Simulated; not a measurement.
# TiW: from a guess to a relaxed structure, part 2 of 3

Where does this trial cell of TiW go when cell and atoms are let free?

DFT PBE, scalar-relativistic, plane waves, PAW.

## Step 3: Coarse relaxation

input.yaml reads:

```yaml
crystal:
  lattice:
    - [0.0, 2.58622349, 2.58622349]
    - [2.58622349, 0.0, 2.58622349]
    - [2.58622349, 2.58622349, 0.0]
  atoms:
    - { symbol: Ti, position: [0.5, 0.5, 0.5] }
    - { symbol: W, position: [0.25, 0.25, 0.25] }
basis:
  ecutwfc: 420
kpoints:
  mp_grid: { grid: [6, 6, 6] }
hamiltonian:
  xc: pbe
scf:
  occupations: { method: gaussian, width: 0.1 }
  lower_state_search: "off"
output:
  forces: true
  stress: true
  eigenvalues: true
relax:
  adjacent_minimum: "off"
  f_tol: 0.04
  max_steps: 70
  cell: { stress_tol: 0.4 }
```

Command:

```console
$ dft run input.yaml --threads 1 --pin off --max-ram 2560MiB --backend cpu --events-out ev --progress --plain --runs-dir out
```

The program printed:

```text
Warning: RAYON_NUM_THREADS=1 ignored (pool sized by the plan → 1); use --threads N
Engine: dft, x86_64-unknown-linux-gnu
Pseudopotentials: kind: paw
Pseudopotential: Ti, paw, valence charge 12, recommended cutoff 420 eV (normal), Ti.paw
Pseudopotential: W, paw, valence charge 14, recommended cutoff 420 eV (normal), W.paw
Functional definition: PBE
  parameter kappa = 0.804
  parameter beta = 0.06672455060314922
  exchange = pbe_x(kappa = kappa, mu = beta*pi^2/3)
  correlation = pbe_c(beta = beta)
Crystal: 2 atoms, lattice volume = 34.596 Å³
Basis set: ecut = 420 eV, 645 PW (Γ), exchange–correlation on 50×50×50 points (8 copies of the dense FFT grid, shifted against one another)
Bands: 17, of which v1, the nominal top of the filled ones, is band 13 counted from 1 (12 counted from 0)
Symmetry: 24 space group operations
Space group: F-43m (ITA 216), of the structure as read, at distance tolerance 3.3e-5 Å
k-points: 16 of 216 (time reversal used)
Non-local potential: Ti, projectors of the file, l = 0: 3, l = 1: 2, l = 2: 3, l = 3: 1
Non-local potential: W, projectors of the file, l = 0: 3, l = 1: 2, l = 2: 2, l = 3: 1
PAW form: soft (Blöchl's): semilocal exchange-correlation on the pseudo side does not see the compensation charge
PAW one-centre angular grid: Ti, 590 points (default); XC on 64 Gauss nodes
PAW one-centre angular grid: W, 590 points (default); XC on 64 Gauss nodes
Initial density: superposition of atomic densities (neutral atoms: chi_scale 0, normalization atom), corrected by the library's trained network
Initial wavefunctions: pseudopotential atomic-orbital guess
Functional: x = pbe(κ = 0.804, μ = 0.2195149727645171), c = pbe(β = 0.06672455060314922)
SCF iter   1: F=—  HF=-12877.540064 eV  |F-HF|=—  |Δ(HF+E_count)|=         —  Δρ=1.49e-2  dr2=7.04e-2  ethr=1.77e-3  ⟨swp⟩=5.0  Hψ=1205  notcnv=0
preconditioner: auto → Kerker (q_TF=auto, 2.601 Å⁻¹)  [metal: Δε(μ)=0.047 eV  Ē_g=3.972 eV  σ=0.100 eV  W_gap=0.26  n_scr=14 (ndim 8)  ℏωp=20.0 eV  f_vac=0.000  D(μ)=3.33/eV (n_scr^D=50)]
SCF iter   2: F=—  HF=-12877.535709 eV  |F-HF|=—  |Δ(HF+E_count)|=   4.35e-3  Δρ=7.29e-3  dr2=1.60e-2  ethr=2.71e-4  ⟨swp⟩=1.2  Hψ=404  notcnv=0
SCF iter   3: F=—  HF=-12877.535593 eV  |F-HF|=—  |Δ(HF+E_count)|=   1.17e-4  Δρ=1.22e-3  dr2=5.67e-4  ethr=6.14e-5  ⟨swp⟩=2.0  Hψ=332  notcnv=0
SCF iter   4: F=—  HF=-12877.535554 eV  |F-HF|=—  |Δ(HF+E_count)|=   3.84e-5  Δρ=3.01e-4  dr2=4.53e-5  ethr=2.18e-6  ⟨swp⟩=1.9  Hψ=305  notcnv=0
SCF iter   5: F=—  HF=-12877.535545 eV  |F-HF|=—  |Δ(HF+E_count)|=   9.55e-6  Δρ=9.14e-5  dr2=3.09e-6  ethr=1.74e-7  ⟨swp⟩=2.1  Hψ=329  notcnv=0
SCF iter   6: F=—  HF=-12877.535545 eV  |F-HF|=—  |Δ(HF+E_count)|=   6.96e-7  Δρ=2.03e-5  dr2=1.68e-7  ethr=1.19e-8  ⟨swp⟩=2.0  Hψ=338  notcnv=0
SCF iter   7: F=-12877.535545 eV  HF=-12877.535545 eV  |F-HF|=7.13e-10  |Δ(HF+E_count)|=   3.34e-8  Δρ=2.98e-6  dr2=2.39e-9  ethr=3.85e-10  ⟨swp⟩=4.0  Hψ=830  notcnv=0
SCF 1 converged in 7 iterations: F = -12877.535545 eV  dr2 = 2.39e-9
relax step   1: F+E_penalty+E_count = -12877.53554541 eV  Δ(F+E_penalty+E_count) = +0.000e0 eV  max|allowed force component| = 7.587e-16 eV/Å  Δτ_max = 0.0000 Å  P = +41.414 GPa  Ω = 34.596 Å³  (7 SCF iters, dr2 threshold 1.00e-7 eV, accepted)
Crystal: 2 atoms, lattice volume = 39.907 Å³
Basis set: ecut = 420 eV, 749 PW (Γ), exchange–correlation on 50×50×50 points (8 copies of the dense FFT grid, shifted against one another)
Initial density: handed on by an earlier stage of this run
Initial wavefunctions: those handed on with the density
iter 1 solved again at ethr=1.72e-3 eV; its pass at ethr=3.10e-3 eV (dr2=4.47e-1 eV) is discarded
SCF iter   1: F=—  HF=-12878.552948 eV  |F-HF|=—  |Δ(HF+E_count)|=         —  Δρ=2.59e-2  dr2=4.45e-1  ethr=1.72e-3  ⟨swp⟩=1.0  Hψ=1819  notcnv=0
preconditioner: auto → Kerker (q_TF=auto, 2.540 Å⁻¹)  [metal: Δε(μ)=0.030 eV  Ē_g=3.450 eV  σ=0.100 eV  W_gap=0.17  n_scr=14 (ndim 8)  ℏωp=18.6 eV  f_vac=0.000  D(μ)=4.37/eV (n_scr^D=58)]
SCF iter   2: F=—  HF=-12878.504266 eV  |F-HF|=—  |Δ(HF+E_count)|=   4.87e-2  Δρ=1.13e-2  dr2=9.60e-2  ethr=1.71e-3  ⟨swp⟩=2.1  Hψ=347  notcnv=0
SCF iter   3: F=—  HF=-12878.488652 eV  |F-HF|=—  |Δ(HF+E_count)|=   1.56e-2  Δρ=2.40e-3  dr2=4.02e-3  ethr=3.69e-4  ⟨swp⟩=2.1  Hψ=405  notcnv=0
SCF iter   4: F=—  HF=-12878.488097 eV  |F-HF|=—  |Δ(HF+E_count)|=   5.54e-4  Δρ=6.52e-4  dr2=2.42e-4  ethr=1.55e-5  ⟨swp⟩=2.0  Hψ=365  notcnv=0
SCF iter   5: F=—  HF=-12878.488134 eV  |F-HF|=—  |Δ(HF+E_count)|=   3.63e-5  Δρ=1.62e-4  dr2=9.95e-6  ethr=9.32e-7  ⟨swp⟩=2.0  Hψ=322  notcnv=0
SCF iter   6: F=—  HF=-12878.488132 eV  |F-HF|=—  |Δ(HF+E_count)|=   1.74e-6  Δρ=3.09e-5  dr2=3.47e-7  ethr=3.83e-8  ⟨swp⟩=2.0  Hψ=346  notcnv=0
SCF iter   7: F=-12878.488132 eV  HF=-12878.488132 eV  |F-HF|=5.90e-9  |Δ(HF+E_count)|=   2.89e-7  Δρ=6.42e-6  dr2=1.57e-8  ethr=7.69e-10  ⟨swp⟩=5.3  Hψ=1205  notcnv=0
SCF 2 converged in 7 iterations: F = -12878.488132 eV  dr2 = 1.57e-8
relax step   2: F+E_penalty+E_count = -12878.48813236 eV  Δ(F+E_penalty+E_count) = -9.526e-1 eV  max|allowed force component| = 3.978e-16 eV/Å  Δτ_max = 0.0000 Å  P = +18.237 GPa  Ω = 39.907 Å³  energy of the carried Pulay correction = -1.607e-3 eV  (7 SCF iters, dr2 threshold 2.00e-7 eV, accepted)
Crystal: 2 atoms, lattice volume = 45.365 Å³
Basis set: ecut = 420 eV, 893 PW (Γ), exchange–correlation on 50×50×50 points (8 copies of the dense FFT grid, shifted against one another)
iter 1 solved again at ethr=1.35e-3 eV; its pass at ethr=3.10e-3 eV (dr2=3.50e-1 eV) is discarded
SCF iter   1: F=—  HF=-12878.891146 eV  |F-HF|=—  |Δ(HF+E_count)|=         —  Δρ=2.10e-2  dr2=3.48e-1  ethr=1.35e-3  ⟨swp⟩=1.0  Hψ=1820  notcnv=0
preconditioner: auto → Kerker (q_TF=auto, 2.487 Å⁻¹)  [metal: Δε(μ)=0.064 eV  Ē_g=3.016 eV  σ=0.100 eV  W_gap=0.35  n_scr=14 (ndim 8)  ℏωp=17.4 eV  f_vac=0.000  D(μ)=5.81/eV (n_scr^D=64)]
SCF iter   2: F=—  HF=-12878.855513 eV  |F-HF|=—  |Δ(HF+E_count)|=   3.56e-2  Δρ=8.11e-3  dr2=5.84e-2  ethr=1.34e-3  ⟨swp⟩=2.1  Hψ=356  notcnv=0
SCF iter   3: F=—  HF=-12878.847767 eV  |F-HF|=—  |Δ(HF+E_count)|=   7.75e-3  Δρ=1.95e-3  dr2=3.27e-3  ethr=2.24e-4  ⟨swp⟩=2.1  Hψ=402  notcnv=0
SCF iter   4: F=—  HF=-12878.847372 eV  |F-HF|=—  |Δ(HF+E_count)|=   3.95e-4  Δρ=6.05e-4  dr2=2.65e-4  ethr=1.26e-5  ⟨swp⟩=2.0  Hψ=363  notcnv=0
SCF iter   5: F=—  HF=-12878.847407 eV  |F-HF|=—  |Δ(HF+E_count)|=   3.50e-5  Δρ=1.93e-4  dr2=2.47e-5  ethr=1.02e-6  ⟨swp⟩=2.1  Hψ=350  notcnv=0
SCF iter   6: F=—  HF=-12878.847420 eV  |F-HF|=—  |Δ(HF+E_count)|=   1.34e-5  Δρ=2.52e-5  dr2=3.12e-7  ethr=9.51e-8  ⟨swp⟩=2.0  Hψ=338  notcnv=0
SCF iter   7: F=-12878.847420 eV  HF=-12878.847420 eV  |F-HF|=5.14e-9  |Δ(HF+E_count)|=   2.37e-7  Δρ=6.68e-6  dr2=2.39e-8  ethr=7.69e-10  ⟨swp⟩=5.6  Hψ=1247  notcnv=0
SCF 3 converged in 7 iterations: F = -12878.847420 eV  dr2 = 2.39e-8
relax step   3: F+E_penalty+E_count = -12878.84742018 eV  Δ(F+E_penalty+E_count) = -3.593e-1 eV  max|allowed force component| = 2.405e-16 eV/Å  Δτ_max = 0.0000 Å  P = +4.174 GPa  Ω = 45.365 Å³  energy of the carried Pulay correction = -3.038e-3 eV  (7 SCF iters, dr2 threshold 2.00e-7 eV, accepted)
Crystal: 2 atoms, lattice volume = 47.282 Å³
Basis set: ecut = 420 eV, 941 PW (Γ), exchange–correlation on 50×50×50 points (8 copies of the dense FFT grid, shifted against one another)
iter 1 solved again at ethr=1.33e-4 eV; its pass at ethr=3.10e-3 eV (dr2=3.45e-2 eV) is discarded
SCF iter   1: F=—  HF=-12878.879745 eV  |F-HF|=—  |Δ(HF+E_count)|=         —  Δρ=6.37e-3  dr2=3.34e-2  ethr=1.33e-4  ⟨swp⟩=1.0  Hψ=1765  notcnv=0
preconditioner: auto → Kerker (q_TF=auto, 2.469 Å⁻¹)  [metal: Δε(μ)=0.011 eV  Ē_g=2.839 eV  σ=0.100 eV  W_gap=0.06  n_scr=14 (ndim 8)  ℏωp=17.1 eV  f_vac=0.000  D(μ)=6.24/eV (n_scr^D=88)]
SCF iter   2: F=—  HF=-12878.876498 eV  |F-HF|=—  |Δ(HF+E_count)|=   3.25e-3  Δρ=2.35e-3  dr2=5.17e-3  ethr=1.28e-4  ⟨swp⟩=1.6  Hψ=285  notcnv=0
SCF iter   3: F=—  HF=-12878.875796 eV  |F-HF|=—  |Δ(HF+E_count)|=   7.02e-4  Δρ=5.66e-4  dr2=3.26e-4  ethr=1.99e-5  ⟨swp⟩=2.0  Hψ=318  notcnv=0
SCF iter   4: F=—  HF=-12878.875745 eV  |F-HF|=—  |Δ(HF+E_count)|=   5.09e-5  Δρ=1.39e-4  dr2=1.14e-5  ethr=1.25e-6  ⟨swp⟩=2.0  Hψ=343  notcnv=0
SCF iter   5: F=—  HF=-12878.875778 eV  |F-HF|=—  |Δ(HF+E_count)|=   3.23e-5  Δρ=3.86e-5  dr2=7.08e-7  ethr=4.38e-8  ⟨swp⟩=2.0  Hψ=344  notcnv=0
SCF iter   6: F=-12878.875778 eV  HF=-12878.875778 eV  |F-HF|=8.97e-9  |Δ(HF+E_count)|=   4.95e-7  Δρ=8.46e-6  dr2=4.78e-8  ethr=7.69e-10  ⟨swp⟩=5.1  Hψ=1167  notcnv=0
SCF 4 converged in 6 iterations: F = -12878.875778 eV  dr2 = 4.78e-8
relax step   4: F+E_penalty+E_count = -12878.87577817 eV  Δ(F+E_penalty+E_count) = -2.836e-2 eV  max|allowed force component| = 5.181e-16 eV/Å  Δτ_max = 0.0000 Å  P = +0.740 GPa  Ω = 47.282 Å³  energy of the carried Pulay correction = -3.497e-3 eV  (6 SCF iters, dr2 threshold 2.00e-7 eV, accepted)
Crystal: 2 atoms, lattice volume = 47.741 Å³
iter 1 solved again at ethr=7.33e-6 eV; its pass at ethr=3.10e-3 eV (dr2=1.91e-3 eV) is discarded
SCF iter   1: F=—  HF=-12878.876903 eV  |F-HF|=—  |Δ(HF+E_count)|=         —  Δρ=1.47e-3  dr2=1.79e-3  ethr=7.33e-6  ⟨swp⟩=2.6  Hψ=1637  notcnv=0
preconditioner: auto → Kerker (q_TF=auto, 2.465 Å⁻¹)  [metal: Δε(μ)=0.076 eV  Ē_g=2.793 eV  σ=0.100 eV  W_gap=0.37  n_scr=14 (ndim 8)  ℏωp=17.0 eV  f_vac=0.000  D(μ)=6.22/eV (n_scr^D=88)]
SCF iter   2: F=—  HF=-12878.876735 eV  |F-HF|=—  |Δ(HF+E_count)|=   1.68e-4  Δρ=5.34e-4  dr2=2.68e-4  ethr=6.89e-6  ⟨swp⟩=1.6  Hψ=285  notcnv=0
SCF iter   3: F=—  HF=-12878.876696 eV  |F-HF|=—  |Δ(HF+E_count)|=   3.83e-5  Δρ=1.32e-4  dr2=1.84e-5  ethr=1.03e-6  ⟨swp⟩=2.0  Hψ=318  notcnv=0
SCF iter   4: F=—  HF=-12878.876724 eV  |F-HF|=—  |Δ(HF+E_count)|=   2.74e-5  Δρ=3.91e-5  dr2=9.10e-7  ethr=7.07e-8  ⟨swp⟩=2.0  Hψ=348  notcnv=0
iter 5 did not close the SCF: its close was put off for the readings that it lacked (scf_convergence_deferred on its scf_iter line)
SCF iter   5: F=-12878.876724 eV  HF=-12878.876724 eV  |F-HF|=1.25e-8  |Δ(HF+E_count)|=   2.32e-7  Δρ=1.19e-5  dr2=7.98e-8  ethr=3.50e-9  ⟨swp⟩=2.1  Hψ=373  notcnv=0
SCF iter   6: F=-12878.876724 eV  HF=-12878.876724 eV  |F-HF|=1.36e-9  |Δ(HF+E_count)|=   2.67e-8  Δρ=2.03e-6  dr2=2.19e-9  ethr=3.07e-10  ⟨swp⟩=2.4  Hψ=915  notcnv=0
SCF 5 converged in 6 iterations: F = -12878.876724 eV  dr2 = 2.19e-9
relax step   5: F+E_penalty+E_count = -12878.87672396 eV  Δ(F+E_penalty+E_count) = -9.458e-4 eV  max|allowed force component| = 4.626e-16 eV/Å  Δτ_max = 0.0000 Å  P = -0.001 GPa  Ω = 47.741 Å³  energy of the carried Pulay correction = -3.603e-3 eV  (6 SCF iters, dr2 threshold 2.00e-7 eV, accepted)
Basis set: ecut = 420 eV, 941 PW (Γ), exchange–correlation on 60×60×60 points (8 copies of the dense FFT grid, shifted against one another)
Initial wavefunctions: pseudopotential atomic-orbital guess (no wavefunctions were taken with the density)
iter 1 solved again at ethr=4.24e-7 eV; its pass at ethr=3.10e-3 eV (dr2=1.10e-4 eV) is discarded
SCF iter   1: F=—  HF=-12878.894932 eV  |F-HF|=—  |Δ(HF+E_count)|=         —  Δρ=8.91e-4  dr2=6.89e-5  ethr=4.24e-7  ⟨swp⟩=3.0  Hψ=1835  notcnv=0
preconditioner: auto → Kerker (q_TF=auto, 2.465 Å⁻¹)  [metal: Δε(μ)=0.080 eV  Ē_g=2.788 eV  σ=0.100 eV  W_gap=0.40  n_scr=14 (ndim 8)  ℏωp=17.0 eV  f_vac=0.000  D(μ)=6.13/eV (n_scr^D=88)]
SCF iter   2: F=—  HF=-12878.895367 eV  |F-HF|=—  |Δ(HF+E_count)|=   4.35e-4  Δρ=4.24e-4  dr2=1.55e-5  ethr=2.65e-7  ⟨swp⟩=2.0  Hψ=470  notcnv=0
SCF iter   3: F=—  HF=-12878.895530 eV  |F-HF|=—  |Δ(HF+E_count)|=   1.62e-4  Δρ=8.57e-5  dr2=1.71e-6  ethr=5.95e-8  ⟨swp⟩=2.0  Hψ=469  notcnv=0
SCF iter   4: F=—  HF=-12878.895532 eV  |F-HF|=—  |Δ(HF+E_count)|=   1.99e-6  Δρ=1.33e-5  dr2=9.10e-8  ethr=6.56e-9  ⟨swp⟩=2.0  Hψ=352  notcnv=0
SCF iter   5: F=—  HF=-12878.895532 eV  |F-HF|=—  |Δ(HF+E_count)|=   2.31e-8  Δρ=3.02e-6  dr2=6.58e-9  ethr=3.50e-10  ⟨swp⟩=2.0  Hψ=344  notcnv=0
SCF iter   6: F=-12878.895532 eV  HF=-12878.895532 eV  |F-HF|=2.91e-11  |Δ(HF+E_count)|=  2.40e-10  Δρ=3.77e-7  dr2=5.68e-11  ethr=4.92e-12  ⟨swp⟩=4.3  Hψ=857  notcnv=0
SCF 6 converged in 6 iterations: F = -12878.895532 eV  dr2 = 5.68e-11
relax step   6: F+E_penalty+E_count = -12878.89553163 eV  Δ(F+E_penalty+E_count) = -1.881e-2 eV  max|allowed force component| = 4.256e-16 eV/Å  Δτ_max = 0.0000 Å  P = +0.835 GPa  Ω = 47.741 Å³  stress off target by 8.35e-1 GPa  SCF on the basis re-selected at this cell (its energy is not comparable with the rows above)  (6 SCF iters)
basis re-selected at this cell: Δ(F+E_penalty+E_count) = -1.881e-2 eV, ΔP = +0.836 GPa vs the last step (what re-selecting the basis moved, of the pressure what is left beyond the Pulay correction that the steps carried, after the strain that the cell walked since its last selection, with what the two solves' SCF thresholds leave and, on support functions, any second-order correction that the steps lacked; it is no measure of the basis error at this ecutwfc). The dense FFT grid was sized anew with the basis: this SCF ran on 30×30×30 points, the steps before it on 25×25×25, so part of this shift can come from that change (see relax.cell in the input reference). This SCF's stress stands 8.35e-1 GPa from its target on what of the cell is left free (relax.cell.stress_tol is 4.00e-1 GPa) and its largest allowed force component is 4.26e-16 eV/Å (relax.f_tol is 4.00e-2 eV/Å): not within both, so this SCF does not close the relaxation
Crystal: 2 atoms, lattice volume = 48.265 Å³
iter 1 solved again at ethr=9.26e-6 eV; its pass at ethr=3.10e-3 eV (dr2=2.41e-3 eV) is discarded
SCF iter   1: F=—  HF=-12878.897284 eV  |F-HF|=—  |Δ(HF+E_count)|=         —  Δρ=1.61e-3  dr2=2.23e-3  ethr=9.26e-6  ⟨swp⟩=2.1  Hψ=1674  notcnv=0
preconditioner: auto → Kerker (q_TF=auto, 2.461 Å⁻¹)  [metal: Δε(μ)=0.070 eV  Ē_g=2.763 eV  σ=0.100 eV  W_gap=0.36  n_scr=14 (ndim 8)  ℏωp=16.9 eV  f_vac=0.000  D(μ)=6.45/eV (n_scr^D=112)]
SCF iter   2: F=—  HF=-12878.897080 eV  |F-HF|=—  |Δ(HF+E_count)|=   2.04e-4  Δρ=5.76e-4  dr2=3.20e-4  ethr=8.57e-6  ⟨swp⟩=1.8  Hψ=289  notcnv=0
SCF iter   3: F=—  HF=-12878.897032 eV  |F-HF|=—  |Δ(HF+E_count)|=   4.75e-5  Δρ=1.61e-4  dr2=2.87e-5  ethr=1.23e-6  ⟨swp⟩=1.9  Hψ=293  notcnv=0
SCF iter   4: F=—  HF=-12878.897029 eV  |F-HF|=—  |Δ(HF+E_count)|=   2.83e-6  Δρ=6.13e-5  dr2=2.55e-6  ethr=1.10e-7  ⟨swp⟩=2.0  Hψ=331  notcnv=0
iter 5 did not close the SCF: its close was put off for the readings that it lacked (scf_convergence_deferred on its scf_iter line)
SCF iter   5: F=-12878.897029 eV  HF=-12878.897029 eV  |F-HF|=7.60e-10  |Δ(HF+E_count)|=   1.89e-7  Δρ=1.28e-5  dr2=9.30e-8  ethr=9.80e-9  ⟨swp⟩=2.1  Hψ=353  notcnv=0
SCF iter   6: F=-12878.897030 eV  HF=-12878.897030 eV  |F-HF|=1.96e-9  |Δ(HF+E_count)|=   3.93e-8  Δρ=2.04e-6  dr2=2.00e-9  ethr=3.58e-10  ⟨swp⟩=2.1  Hψ=902  notcnv=0
SCF 7 converged in 6 iterations: F = -12878.897030 eV  dr2 = 2.00e-9
relax step   7: F+E_penalty+E_count = -12878.89702950 eV  Δ(F+E_penalty+E_count) = -1.498e-3 eV  max|allowed force component| = 4.626e-16 eV/Å  Δτ_max = 0.0000 Å  P = +0.137 GPa  Ω = 48.265 Å³  energy of the carried Pulay correction = -8.178e-5 eV  (6 SCF iters, dr2 threshold 2.00e-7 eV, accepted)
iter 1 solved again at ethr=1.87e-7 eV; its pass at ethr=3.10e-3 eV (dr2=4.87e-5 eV) is discarded
SCF iter   1: F=—  HF=-12878.896951 eV  |F-HF|=—  |Δ(HF+E_count)|=         —  Δρ=1.88e-4  dr2=3.67e-7  ethr=1.87e-7  ⟨swp⟩=3.0  Hψ=1858  notcnv=0
preconditioner: auto → Kerker (q_TF=auto, 2.461 Å⁻¹)  [metal: Δε(μ)=0.074 eV  Ē_g=2.759 eV  σ=0.100 eV  W_gap=0.37  n_scr=14 (ndim 8)  ℏωp=16.9 eV  f_vac=0.000  D(μ)=6.36/eV (n_scr^D=112)]
SCF iter   2: F=—  HF=-12878.897059 eV  |F-HF|=—  |Δ(HF+E_count)|=   1.08e-4  Δρ=9.53e-5  dr2=9.51e-8  ethr=1.41e-9  ⟨swp⟩=2.2  Hψ=360  notcnv=0
iter 3 did not close the SCF: its close was put off for the readings that it lacked (scf_convergence_deferred on its scf_iter line)
SCF iter   3: F=-12878.897096 eV  HF=-12878.897096 eV  |F-HF|=1.54e-9  |Δ(HF+E_count)|=   3.65e-5  Δρ=1.18e-6  dr2=6.73e-10  ethr=3.66e-10  ⟨swp⟩=1.0  Hψ=272  notcnv=0
iter 4 did not close the SCF: its close was put off for the readings that it lacked (scf_convergence_deferred on its scf_iter line)
SCF iter   4: F=-12878.897096 eV  HF=-12878.897096 eV  |F-HF|=3.09e-11  |Δ(HF+E_count)|=   1.65e-9  Δρ=3.90e-7  dr2=1.34e-10  ethr=2.59e-12  ⟨swp⟩=2.1  Hψ=355  notcnv=0
iter 5 did not close the SCF: its close was put off for the readings that it lacked (scf_convergence_deferred on its scf_iter line)
SCF iter   5: F=-12878.897096 eV  HF=-12878.897096 eV  |F-HF|=9.09e-12  |Δ(HF+E_count)|=  3.82e-11  Δρ=2.35e-7  dr2=4.37e-11  ethr=1.00e-12  ⟨swp⟩=1.0  Hψ=272  notcnv=0
SCF iter   6: F=-12878.897096 eV  HF=-12878.897096 eV  |F-HF|=7.28e-12  |Δ(HF+E_count)|=  1.82e-11  Δρ=8.95e-8  dr2=6.56e-12  ethr=1.00e-12  ⟨swp⟩=2.0  Hψ=666  notcnv=0
SCF 8 converged in 6 iterations: F = -12878.897096 eV  dr2 = 6.56e-12
relax step   8: F+E_penalty+E_count = -12878.89709556 eV  Δ(F+E_penalty+E_count) = -6.605e-5 eV  max|allowed force component| = 3.886e-16 eV/Å  Δτ_max = 0.0000 Å  P = +0.133 GPa  Ω = 48.265 Å³  stress off target by 1.33e-1 GPa  SCF on the basis re-selected at this cell (its energy is not comparable with the rows above)  (6 SCF iters)
basis re-selected at this cell: Δ(F+E_penalty+E_count) = -6.605e-5 eV, ΔP = -0.003 GPa vs the last step (what re-selecting the basis moved, of the pressure what is left beyond the Pulay correction that the steps carried, after the strain that the cell walked since its last selection, with what the two solves' SCF thresholds leave and, on support functions, any second-order correction that the steps lacked; it is no measure of the basis error at this ecutwfc). This SCF's stress stands 1.33e-1 GPa from its target on what of the cell is left free (relax.cell.stress_tol is 4.00e-1 GPa) and its largest allowed force component is 3.89e-16 eV/Å (relax.f_tol is 4.00e-2 eV/Å): within both
SCF converged after 6 iterations
Free energy (F): -12878.897096 eV
Harris-Foulkes:  -12878.897096 eV  (|F-HF|=7.28e-12)
Internal energy: -12878.865270 eV  (E = F + TS)
E sigma→0 (E₀):  -12878.881183 eV
Entropy (-TS):   -0.031825 eV (-15.913 meV/atom)
Fermi energy:    10.446371 eV
--- Per-component energies (eV) ---
  E_band       = -414.243010
  E_kinetic    = 721.050817
  E_local      = -2236.363450  (includes V_loc(G=0)·N_el)
  E_nonlocal   = 17.862217
  E_hartree    = 868.694526
  E_xc         = -359.700401
  E_vxc        = -354.665177  (∫ρ·V_xc dr)
  E_paw        = -9612.840781  (= ΣΔE_a)
  E_vpaw       = -299.516584  (= ΣTr[D̂ρ^β])
  E_aug_tail   = 0.000054  (compensation charges beyond the density's cutoff)
  E_ewald      = -2277.568251
  E_smearing   = -0.031825  (= −TS)
  E_closure    = 0.000000  (closes the sum)
  Σ components = -12878.897096   (vs F -12878.897096, Δ=0.00e0)
--- Forces (eV/Å), atoms counted from 1 ---
  atom   1  Ti     0.00000000    -0.00000000     0.00000000
  atom   2  W     -0.00000000     0.00000000     0.00000000
  max |Σ_I F_I| component: 2.59e-16 eV/Å
--- Stress (GPa, compression-positive) ---
        0.133293       0.000000       0.000000
        0.000000       0.133293       0.000000
        0.000000       0.000000       0.133293
  P = ⅓ Tr σ = 0.1333 GPa (1.333 kbar)
--- Band table (eV; the first three rows and the last of 16) ---
  k-point 0: bands = ["-62.4106", "-45.3994", "-26.7708", "-26.7708", "-26.7708", "-21.7243", "-21.7243", "-21.7243", "5.2360", "9.5464", "9.5464", "10.0180", "10.0180", "10.0180", "12.4448", "12.4448", "12.4448"]
  k-point 1: bands = ["-62.4103", "-45.4006", "-26.7746", "-26.7746", "-26.7715", "-21.7265", "-21.7194", "-21.7194", "5.6902", "9.3663", "9.3663", "9.9927", "10.3470", "10.3470", "11.8528", "12.4365", "12.4365"]
  k-point 2: bands = ["-62.4098", "-45.4029", "-26.7821", "-26.7821", "-26.7733", "-21.7305", "-21.7095", "-21.7095", "6.8669", "9.3886", "9.3886", "9.9173", "10.3833", "10.3833", "10.7873", "12.8273", "12.8273"]
  k-point 15: bands = ["-62.4092", "-45.4056", "-26.8094", "-26.8050", "-26.7421", "-21.7642", "-21.6857", "-21.6813", "8.4552", "8.5483", "9.6676", "10.0173", "10.4690", "11.2027", "11.2442", "12.0559", "14.7762"]
--- Relaxed structure (6 steps of the walk, 6 accepted, 2 SCFs on fresh bases) ---
  F+E_penalty+E_count = -12878.89709556 eV   max|allowed force component| = 3.886e-16 eV/Å   (the final SCF, on the basis selected at the relaxed cell)
  cell:  # Å, volume = 48.2654 Å³
    - [-4.203827596166395e-34, 2.889806213835256, 2.889806213835256]
    - [2.889806213835256, -1.0827209725369363e-34, 2.889806213835256]
    - [2.889806213835256, 2.889806213835256, -5.61128317598799e-33]
  atoms:
    - { symbol: Ti, position: [0.5, 0.5, 0.5] }
    - { symbol: W, position: [0.25, 0.25, 0.25] }
```

Run time: 11 s. Hardware: 1 thread of Intel Xeon at 2.70GHz, shared host; peak memory 0.35 GiB.

The steps of the relaxation:

```csv
step,E - E(step 1) (eV/cell),largest force component (eV/Å),pressure (GPa),volume (Å³)
1,0.0000,0.0000,41.41,34.60
2,-0.9526,0.0000,18.24,39.91
3,-1.3119,0.0000,4.17,45.36
4,-1.3402,0.0000,0.74,47.28
5,-1.3412,0.0000,0.00,47.74
6,-1.3600,0.0000,0.84,47.74
7,-1.3615,0.0000,0.14,48.27
8,-1.3616,0.0000,0.13,48.27
```

Step 1 is the start. Steps 6, 8 each repeat the geometry before them on a plane-wave basis chosen anew, so the energy can jump there without any move.

Lengths and angles in the start's conventional setting:

|  | before | after | change |
| --- | --- | --- | --- |
| a (Å) | 5.172 | 5.780 | +11.7 % |
| b (Å) | 5.172 | 5.780 | +11.7 % |
| c (Å) | 5.172 | 5.780 | +11.7 % |
| volume (Å³/atom) | 17.30 | 24.13 | +39.5 % |
| shortest distance (Å) | 2.240 | 2.503 | +11.7 % |
| space group (0.01 Å) | F-43m | F-43m | same |

The run keeps the 24 symmetry operations of the start, so it could not have lowered the symmetry.

[end of part 2 of 3]
